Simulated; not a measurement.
**AlV3 (Fm-3m): the volume at zero pressure**

Program: an electronic-structure code. Level of theory: DFT PBE, scalar-relativistic, plane waves, PAW. These are calculated values, not measurements.

## 1. The starting structure

The structure is cubic, space group Fm-3m (No. 225). The conventional cell has a = 6.144 Å, b = 6.144 Å, c = 6.144 Å, α = 90.00°, β = 90.00°, γ = 90.00°. Around V (site symmetry -43m) lie 4 V at 2.66 Å and 4 Al at 2.66 Å. V (site symmetry m-3m) has 8 V at 2.66 Å as nearest neighbours. Around Al (site symmetry m-3m) lie 8 V at 2.66 Å.

Coordinates:

```cif
data_structure
_symmetry_space_group_name_H-M 'P 1'
_symmetry_Int_Tables_number 1
_cell_length_a 4.3445
_cell_length_b 4.3445
_cell_length_c 4.3445
_cell_angle_alpha 60.000
_cell_angle_beta 60.000
_cell_angle_gamma 60.000
_cell_volume 57.98
loop_
_atom_site_label
_atom_site_type_symbol
_atom_site_fract_x
_atom_site_fract_y
_atom_site_fract_z
_atom_site_occupancy
V1 V 0.75000 0.75000 0.75000 1
V2 V 0.25000 0.25000 0.25000 1
V3 V 0.00000 0.00000 0.00000 1
Al1 Al 0.50000 0.50000 0.50000 1
```

Starting moments: V 1.00 μB.

## 2. First run, at the start cell

File input.yaml:

```yaml
crystal:
  lattice:
    - [0.0, 3.072, 3.072]
    - [3.072, 0.0, 3.072]
    - [3.072, 3.072, 0.0]
  atoms:
    - { symbol: V, position: [0.75, 0.75, 0.75], spin: 1.0 }
    - { symbol: V, position: [0.25, 0.25, 0.25], spin: 1.0 }
    - { symbol: V, position: [0.0, 0.0, 0.0], spin: 1.0 }
    - { symbol: Al, position: [0.5, 0.5, 0.5] }
basis:
  ecutwfc: 420
  ecutrho_ratio: 4
kpoints:
  mp_grid: { grid: [12, 12, 12] }
hamiltonian:
  xc: pbe
scf:
  occupations: { method: gaussian, width: 0.05 }
output:
  forces: true
  stress: true
  eigenvalues: true
  populations: true
magnetization:
  spin_polarized: true
```

Command:

```
> dft run input.yaml --threads 4 --pin off --max-ram 10240MiB --backend cpu --events-out ev --progress --plain --runs-dir out
```

**Question.** How long does this run take on 4 threads of Arm Neoverse V2, shared host, and how much memory does it need?

About 43 s, with a peak of 0.85 GiB.
